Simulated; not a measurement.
**Ca3NF (element-swapped structure): how the settings move a single-point run**

Aim: see which settings change the result for Ca3NF (element-swapped structure), by how much, and at what cost.

Computed with an electronic-structure code (reference: DFT PBE, plane waves, PAW, scalar-relativistic, no spin polarisation, unless a step's input says otherwise).

## 1. The starting structure

The structure is cubic, space group Pm-3m (No. 221). Conventional cell: a = 4.737 Å, b = 4.737 Å, c = 4.737 Å, α = 90.00°, β = 90.00°, γ = 90.00°. N (site symmetry m-3m) has 6 Ca at 2.37 Å as nearest neighbours. Around F (site symmetry m-3m) lie 12 Ca at 3.35 Å. Around Ca (site symmetry 4/mmm) lie 2 N at 2.37 Å and 4 F at 3.35 Å and 8 Ca at 3.35 Å.

Coordinates:

```cif
data_structure
_symmetry_space_group_name_H-M 'Pm-3m'
_symmetry_Int_Tables_number 221
_cell_length_a 4.7366
_cell_length_b 4.7366
_cell_length_c 4.7366
_cell_angle_alpha 90.000
_cell_angle_beta 90.000
_cell_angle_gamma 90.000
_cell_volume 106.27
loop_
_atom_site_label
_atom_site_type_symbol
_atom_site_symmetry_multiplicity
_atom_site_Wyckoff_symbol
_atom_site_fract_x
_atom_site_fract_y
_atom_site_fract_z
_atom_site_occupancy
N1 N 1 b 0.50000 0.50000 0.50000 1
F1 F 1 a 0.00000 0.00000 0.00000 1
Ca1 Ca 3 c 0.00000 0.50000 0.50000 1
```

## 2. The reference run

Contents of input.yaml:

```yaml
crystal:
  lattice:
    - [4.736633, 0.0, 0.0]
    - [0.0, 4.736633, 0.0]
    - [0.0, 0.0, 4.736633]
  atoms:
    - { symbol: "N", position: [0.5, 0.5, 0.5] }
    - { symbol: F, position: [0.0, 0.0, 0.0] }
    - { symbol: Ca, position: [0.0, 0.5, 0.5] }
    - { symbol: Ca, position: [0.5, 0.0, 0.5] }
    - { symbol: Ca, position: [0.5, 0.5, 0.0] }
  symmetry: { tolerance: 0.0003 }
kpoints:
  mp_grid: { grid: [4, 4, 4], shift: [0, 0, 0] }
magnetization:
  spin_polarized: false
scf:
  occupations: { method: fermi_dirac }
hamiltonian:
  pseudopotentials: { kind: paw }
  xc: pbe
basis:
  ecutwfc: 420
output:
  forces: true
  stress: true
  eigenvalues: true
```

Command:

```bash
$ dft run input.yaml --threads 1 --pin off --max-ram 2560MiB --backend cpu --events-out ev --progress --plain --runs-dir out
```

The program printed, shortened:

```text
Warning: RAYON_NUM_THREADS=1 ignored (pool sized by the plan → 1); use --threads N
[...]
Pseudopotentials: kind: paw
Pseudopotential: N, paw, valence charge 5, recommended cutoff 420 eV (normal), N.paw
Pseudopotential: F, paw, valence charge 7, recommended cutoff 420 eV (normal), F.paw
Pseudopotential: Ca, paw, valence charge 10, recommended cutoff 420 eV (normal), Ca.paw
Functional definition: PBE
[...]
Crystal: 5 atoms, lattice volume = 106.270 Å³
Basis set: ecut = 420 eV, 2103 PW (Γ), exchange–correlation on 64×64×64 points (8 copies of the dense FFT grid, shifted against one another)
Bands: 26, of which v1, the nominal top of the filled ones, is band 21 counted from 1 (20 counted from 0)
Symmetry: 48 space group operations
Space group: Pm-3m (ITA 221), of the structure as read, at distance tolerance 1.4e-3 Å
k-points: 10 of 64
[...]
SCF iter   1: F=—  HF=-6645.178728 eV  |F-HF|=—  |Δ(HF+E_count)|=         —  Δρ=8.86e-3  dr2=9.74e-2  ethr=1.77e-3  ⟨swp⟩=9.7  Hψ=2904  notcnv=0  defer=2
[...]
SCF iter   8: F=-6645.166003 eV  HF=-6645.166003 eV  |F-HF|=8.59e-10  |Δ(HF+E_count)|=   7.14e-8  Δρ=2.62e-6  dr2=9.82e-9  ethr=2.38e-10  ⟨swp⟩=6.3  Hψ=1286  notcnv=0
[...]
SCF converged after 8 iterations
Free energy (F): -6645.166003 eV
[...]
E sigma→0 (E₀):  -6645.118331 eV
Entropy (-TS):   -0.095344 eV (-19.069 meV/atom)
Fermi energy:    7.867456 eV
[...]
--- Forces (eV/Å), atoms counted from 1 ---
  atom   1  N     -0.00000000    -0.00000000     0.00000000
  atom   2  F      0.00000000    -0.00000000    -0.00000000
  atom   3  Ca     0.00000000     0.00000000     0.00000000
  atom   4  Ca     0.00000000    -0.00000000     0.00000000
  atom   5  Ca     0.00000000    -0.00000000     0.00000000
[...]
--- Stress (GPa, compression-positive) ---
        3.688346       0.000000       0.000000
        0.000000       3.688346       0.000000
        0.000000       0.000000       3.688346
  P = ⅓ Tr σ = 3.6883 GPa (36.883 kbar)
--- Band table (eV; the first three rows and the last of 10) ---
[...]
```

Wall time 2 s (1 thread of Arm Neoverse V2, shared host); peak memory 0.32 GiB.

## 3. Variant: chi_scale 0.1, xc rpbe

input.yaml: that of step 2 with these lines changed.

```diff
@@ -18,5 +18,6 @@
   occupations: { method: fermi_dirac }
+  initial_density: { chi_scale: 0.1 }
 hamiltonian:
   pseudopotentials: { kind: paw }
-  xc: pbe
+  xc: rpbe
 basis:
```

Command:

```bash
$ dft run input.yaml --threads 1 --pin off --max-ram 2560MiB --backend cpu --events-out ev --progress --plain --runs-dir out
```

The program printed, shortened:

```text
Warning: RAYON_NUM_THREADS=1 ignored (pool sized by the plan → 1); use --threads N
[...]
Pseudopotentials: kind: paw
Pseudopotential: N, paw, valence charge 5, recommended cutoff 420 eV (normal), N.paw
Pseudopotential: F, paw, valence charge 7, recommended cutoff 420 eV (normal), F.paw
Pseudopotential: Ca, paw, valence charge 10, recommended cutoff 420 eV (normal), Ca.paw
Functional definition: RPBE
[...]
Crystal: 5 atoms, lattice volume = 106.270 Å³
Basis set: ecut = 420 eV, 2103 PW (Γ), exchange–correlation on 64×64×64 points (8 copies of the dense FFT grid, shifted against one another)
Bands: 26, of which v1, the nominal top of the filled ones, is band 21 counted from 1 (20 counted from 0)
Symmetry: 48 space group operations
Space group: Pm-3m (ITA 221), of the structure as read, at distance tolerance 1.4e-3 Å
k-points: 10 of 64
[...]
SCF iter   1: F=—  HF=-6704.436037 eV  |F-HF|=—  |Δ(HF+E_count)|=         —  Δρ=4.56e-1  dr2=3.44e2  ethr=3.10e-3  ⟨swp⟩=10.5  Hψ=1553  notcnv=0
[...]
SCF iter  13: F=-6661.521245 eV  HF=-6661.521245 eV  |F-HF|=3.84e-9  |Δ(HF+E_count)|=   1.40e-7  Δρ=2.88e-6  dr2=9.49e-9  ethr=2.38e-10  ⟨swp⟩=6.7  Hψ=1330  notcnv=0
[...]
SCF converged after 13 iterations
Free energy (F): -6661.521245 eV
[...]
E sigma→0 (E₀):  -6661.473513 eV
Entropy (-TS):   -0.095463 eV (-19.093 meV/atom)
Fermi energy:    8.059909 eV
[...]
--- Forces (eV/Å), atoms counted from 1 ---
  atom   1  N      0.00000000    -0.00000000     0.00000000
  atom   2  F     -0.00000000     0.00000000    -0.00000000
  atom   3  Ca     0.00000000     0.00000000    -0.00000000
  atom   4  Ca     0.00000000    -0.00000000    -0.00000000
  atom   5  Ca     0.00000000     0.00000000     0.00000000
[...]
--- Stress (GPa, compression-positive) ---
        5.666697      -0.000000       0.000000
       -0.000000       5.666697       0.000000
        0.000000       0.000000       5.666697
  P = ⅓ Tr σ = 5.6667 GPa (56.667 kbar)
--- Band table (eV; the first three rows and the last of 10) ---
[...]
```

Wall time 3 s (1 thread of Arm Neoverse V2, shared host); peak memory 0.3 GiB.

A change of functional puts the total energy on another scale; the pressure goes from 3.7 to 5.7 GPa. At this fixed cell a higher pressure means that this functional prefers a larger volume than the reference. Cost: 13 SCF cycles against 8, 3 s against 2 s.

## 4. Variant: eigensolver.kind davidson

input.yaml: that of step 2 with these lines changed.

```diff
@@ -18,2 +18,3 @@
   occupations: { method: fermi_dirac }
+  eigensolver: { kind: davidson }
 hamiltonian:
```

Command:

```bash
$ dft run input.yaml --threads 1 --pin off --max-ram 2560MiB --backend cpu --events-out ev --progress --plain --runs-dir out
```

The program printed, shortened:

```text
Warning: RAYON_NUM_THREADS=1 ignored (pool sized by the plan → 1); use --threads N
[...]
Pseudopotentials: kind: paw
Pseudopotential: N, paw, valence charge 5, recommended cutoff 420 eV (normal), N.paw
Pseudopotential: F, paw, valence charge 7, recommended cutoff 420 eV (normal), F.paw
Pseudopotential: Ca, paw, valence charge 10, recommended cutoff 420 eV (normal), Ca.paw
Functional definition: PBE
[...]
Crystal: 5 atoms, lattice volume = 106.270 Å³
Basis set: ecut = 420 eV, 2103 PW (Γ), exchange–correlation on 64×64×64 points (8 copies of the dense FFT grid, shifted against one another)
Bands: 26, of which v1, the nominal top of the filled ones, is band 21 counted from 1 (20 counted from 0)
Symmetry: 48 space group operations
Space group: Pm-3m (ITA 221), of the structure as read, at distance tolerance 1.4e-3 Å
k-points: 10 of 64
[...]
SCF iter   1: F=—  HF=-6645.178677 eV  |F-HF|=—  |Δ(HF+E_count)|=         —  Δρ=8.90e-3  dr2=9.68e-2  ethr=1.77e-3  ⟨swp⟩=13.0  Hψ=3255  notcnv=0
[...]
SCF iter   9: F=-6645.166003 eV  HF=-6645.166003 eV  |F-HF|=7.06e-9  |Δ(HF+E_count)|=   6.71e-8  Δρ=2.48e-6  dr2=1.17e-8  ethr=9.71e-10  ⟨swp⟩=3.8  Hψ=610  notcnv=0
[...]
SCF converged after 9 iterations
Free energy (F): -6645.166003 eV
[...]
E sigma→0 (E₀):  -6645.118331 eV
Entropy (-TS):   -0.095344 eV (-19.069 meV/atom)
Fermi energy:    7.867458 eV
[...]
--- Forces (eV/Å), atoms counted from 1 ---
  atom   1  N      0.00000000     0.00000000     0.00000000
  atom   2  F     -0.00000000    -0.00000000    -0.00000000
  atom   3  Ca     0.00000000     0.00000000     0.00000000
  atom   4  Ca    -0.00000000    -0.00000000    -0.00000000
  atom   5  Ca     0.00000000    -0.00000000    -0.00000000
[...]
--- Stress (GPa, compression-positive) ---
        3.688326       0.000000       0.000000
        0.000000       3.688326       0.000000
        0.000000       0.000000       3.688326
  P = ⅓ Tr σ = 3.6883 GPa (36.883 kbar)
--- Band table (eV; the first three rows and the last of 10) ---
[...]
```

It took 2.9 s on 1 thread of Arm Neoverse V2, shared host; peak memory 0.32 GiB.

With the changed solver the energy agrees within 0.5 meV/atom. Cost: 9 SCF cycles against 8, 2.9 s against 2 s.

## 5. Changed: symmetry.detect false, pseudopotentials.kind nc, pseudopotentials.accuracy standard, tolerance left out

input.yaml: that of step 2 with these lines changed.

```diff
@@ -11,3 +11,3 @@
     - { symbol: Ca, position: [0.5, 0.5, 0.0] }
-  symmetry: { tolerance: 0.0003 }
+  symmetry: { detect: false }
 kpoints:
@@ -19,3 +19,3 @@
 hamiltonian:
-  pseudopotentials: { kind: paw }
+  pseudopotentials: { kind: nc, accuracy: standard }
   xc: pbe
```

Command:

```bash
$ dft run input.yaml --threads 1 --pin off --max-ram 2560MiB --backend cpu --events-out ev --progress --plain --runs-dir out
```

The program printed, shortened:

```text
Warning: basis.ecutwfc = 420 eV is below the records' recommended 1142.878222 eV, and the density's cutoff is lower with it unless basis.ecutrho_ratio is high enough to keep the records' density cutoff: compare with a run at a higher cutoff
Warning: RAYON_NUM_THREADS=1 ignored (pool sized by the plan → 1); use --threads N
[...]
Pseudopotentials: kind: nc
Pseudopotential: N, nc, valence charge 5, recommended cutoff 1142.878222 eV (normal), N.nc.paw (PseudoDojo's, or run here from an input of PseudoDojo's; its table is named by hamiltonian.pseudopotentials.accuracy)
Pseudopotential: F, nc, valence charge 7, recommended cutoff 1142.878222 eV (normal), F.nc.paw (PseudoDojo's, or run here from an input of PseudoDojo's; its table is named by hamiltonian.pseudopotentials.accuracy)
Pseudopotential: Ca, nc, valence charge 10, recommended cutoff 925.187132 eV (normal), Ca.nc.paw (PseudoDojo's, or run here from an input of PseudoDojo's; its table is named by hamiltonian.pseudopotentials.accuracy)
Functional definition: PBE
[...]
Symmetry: 1 space group operations
k-points: 36 of 64 (time reversal used)
[...]
SCF iter   1: F=—  HF=-4148.290216 eV  |F-HF|=—  |Δ(HF+E_count)|=         —  Δρ=4.51e-1  dr2=3.32e2  ethr=3.10e-3  ⟨swp⟩=13.4  Hψ=6835  notcnv=0
[...]
SCF iter  11: F=-4095.452704 eV  HF=-4095.452704 eV  |F-HF|=1.01e-9  |Δ(HF+E_count)|=   2.56e-7  Δρ=4.60e-6  dr2=2.53e-8  ethr=2.38e-10  ⟨swp⟩=9.1  Hψ=6577  notcnv=0
[...]
SCF converged after 11 iterations
Free energy (F): -4095.452704 eV
[...]
E sigma→0 (E₀):  -4095.412970 eV
Entropy (-TS):   -0.079468 eV (-15.894 meV/atom)
Fermi energy:    8.123499 eV
[...]
--- Forces (eV/Å), atoms counted from 1 ---
  atom   1  N     -0.00000010    -0.00000007     0.00000003
  atom   2  F     -0.00000174    -0.00000109     0.00000076
  atom   3  Ca     0.00000073    -0.00000073     0.00000066
  atom   4  Ca    -0.00000197     0.00000024     0.00000001
  atom   5  Ca    -0.00000073    -0.00000033    -0.00000012
[...]
--- Stress (GPa, compression-positive) ---
        4.034578      -0.000000       0.000000
       -0.000000       4.034566      -0.000000
        0.000000      -0.000000       4.034551
  P = ⅓ Tr σ = 4.0346 GPa (40.346 kbar)
--- Band table (eV; the first three rows and the last of 36) ---
[...]
```

Run time: 15 s. Hardware: 1 thread of Arm Neoverse V2, shared host; peak memory 0.29 GiB.

After a change of potentials the difference of the totals has no physical meaning; the pressure goes from 3.7 to 4.0 GPa. The cutoff is far under what these potentials recommend, so these values carry a basis error that can be large. Cost: 11 SCF cycles against 8, 15 s against 2 s.

## 6. Changing settings: mp_grid.grid [3, 3, 3], xc pbesol, ecutwfc 29.4 Ry

input.yaml: that of step 2 with these lines changed.

```diff
@@ -13,3 +13,3 @@
 kpoints:
-  mp_grid: { grid: [4, 4, 4], shift: [0, 0, 0] }
+  mp_grid: { grid: [3, 3, 3], shift: [0, 0, 0] }
 magnetization:
@@ -20,5 +20,5 @@
   pseudopotentials: { kind: paw }
-  xc: pbe
+  xc: pbesol
 basis:
-  ecutwfc: 420
+  ecutwfc: "29.4 Ry"
 output:
```

Command:

```bash
$ dft run input.yaml --threads 1 --pin off --max-ram 2560MiB --backend cpu --events-out ev --progress --plain --runs-dir out
```

The program printed, shortened:

```text
Warning: basis.ecutwfc = 400.00737781602356 eV is below the records' recommended 420 eV, and the density's cutoff is lower with it unless basis.ecutrho_ratio is high enough to keep the records' density cutoff: compare with a run at a higher cutoff
Warning: RAYON_NUM_THREADS=1 ignored (pool sized by the plan → 1); use --threads N
[...]
Pseudopotentials: kind: paw
Pseudopotential: N, paw, valence charge 5, recommended cutoff 420 eV (normal), N.paw
Pseudopotential: F, paw, valence charge 7, recommended cutoff 420 eV (normal), F.paw
Pseudopotential: Ca, paw, valence charge 10, recommended cutoff 420 eV (normal), Ca.paw
Functional definition: PBEsol
[...]
Crystal: 5 atoms, lattice volume = 106.270 Å³
Basis set: ecut = 400.00737781602356 eV, 1935 PW (Γ), exchange–correlation on 64×64×64 points (8 copies of the dense FFT grid, shifted against one another)
Bands: 26, of which v1, the nominal top of the filled ones, is band 21 counted from 1 (20 counted from 0)
Symmetry: 48 space group operations
Space group: Pm-3m (ITA 221), of the structure as read, at distance tolerance 1.4e-3 Å
k-points: 4 of 27
[...]
SCF iter   1: F=—  HF=-6562.700512 eV  |F-HF|=—  |Δ(HF+E_count)|=         —  Δρ=1.60e-2  dr2=2.37e-1  ethr=1.77e-3  ⟨swp⟩=10.2  Hψ=1190  notcnv=0
[...]
SCF iter   8: F=-6562.655845 eV  HF=-6562.655845 eV  |F-HF|=3.25e-8  |Δ(HF+E_count)|=   1.23e-7  Δρ=5.28e-6  dr2=4.90e-8  ethr=2.38e-10  ⟨swp⟩=5.5  Hψ=551  notcnv=0
[...]
SCF converged after 8 iterations
Free energy (F): -6562.655845 eV
[...]
E sigma→0 (E₀):  -6562.613726 eV
Entropy (-TS):   -0.084237 eV (-16.847 meV/atom)
Fermi energy:    7.642232 eV
[...]
--- Forces (eV/Å), atoms counted from 1 ---
  atom   1  N      0.00000000    -0.00000000    -0.00000000
  atom   2  F     -0.00000000     0.00000000     0.00000000
  atom   3  Ca     0.00000000    -0.00000000    -0.00000000
  atom   4  Ca     0.00000000    -0.00000000    -0.00000000
  atom   5  Ca     0.00000000    -0.00000000     0.00000000
[...]
--- Stress (GPa, compression-positive) ---
        1.729951       0.000000       0.000000
        0.000000       1.729951       0.000000
        0.000000       0.000000       1.729951
  P = ⅓ Tr σ = 1.7300 GPa (17.300 kbar)
--- Band table (eV) ---
[...]
```

Run time: 1.1 s. Hardware: 1 thread of Arm Neoverse V2, shared host; peak memory 0.28 GiB.

After a change of functional the difference of the totals has no physical meaning; the pressure goes from 3.7 to 1.7 GPa. The k-point mesh and cutoff changed too. The cutoff is under what these potentials recommend, as the log warns, so basis error is mixed in. Cost: 1.1 s against 2 s.

## 7. Side by side

| run | ending | energy change | pressure (GPa) | gap (eV) | force (eV/Å) | cycles | time |
| --- | --- | --- | --- | --- | --- | --- | --- |
| reference | converged | 0 | 3.7 | 0.00 | 0.00 | 8 | 2 s |
| 1: chi_scale 0.1, xc rpbe | converged | not comparable | 5.7 | 0.00 | 0.00 | 13 | 3 s |
| 2: eigensolver.kind davidson | converged | 0.0 meV/atom | 3.7 | 0.00 | 0.00 | 9 | 2.9 s |
| 3: symmetry.detect false, pseudopotentials.kind nc, pseudopotentials.accuracy standard, tolerance left out | converged | not comparable | 4.0 | 0.00 | 0.00 | 11 | 15 s |
| 4: mp_grid.grid [3, 3, 3], xc pbesol, ecutwfc 29.4 Ry | converged | not comparable | 1.7 | 0.00 | 0.00 | 8 | 1.1 s |

Residual by cycle in the longest SCF loop of each run; runs are numbered as in the table. The quantity is the density residual dr2, in eV.

```csv
cycle,reference,run 1,run 2,run 3,run 4
1,0.0974,344,0.0968,332,0.237
2,0.0191,45.6,0.0243,19.4,0.0485
3,0.00249,10,0.00154,3.6,0.00341
4,3.4e-4,2.91,7.8e-4,0.309,6.3e-4
5,6.5e-5,0.275,1.4e-4,0.068,9.9e-5
6,3.0e-6,0.112,2.7e-5,0.00648,2.0e-5
8,9.8e-9,0.0185,4.1e-7,3.5e-4,4.9e-8
9,-,0.00449,1.2e-8,7.3e-5,-
10,-,2.4e-4,-,2.3e-6,-
11,-,1.2e-6,-,2.5e-8,-
12,-,1.7e-7,-,-,-
13,-,9.5e-9,-,-,-
```

«eigensolver.kind davidson» leaves the energy as it was. Runs 3 and 4 ran under the cutoff that the potentials recommend, as the log warns, so basis error is mixed into their values, and swamps them where the cutoff is far short. Of the variants the dearest is «symmetry.detect false, pseudopotentials.kind nc, pseudopotentials.accuracy standard, tolerance left out» (15 s), the cheapest «mp_grid.grid [3, 3, 3], xc pbesol, ecutwfc 29.4 Ry» (1.1 s), on a shared host.

The reference has limits of its own: its mesh is coarse for a cell with so small a gap or none; the structure is made up and not relaxed.
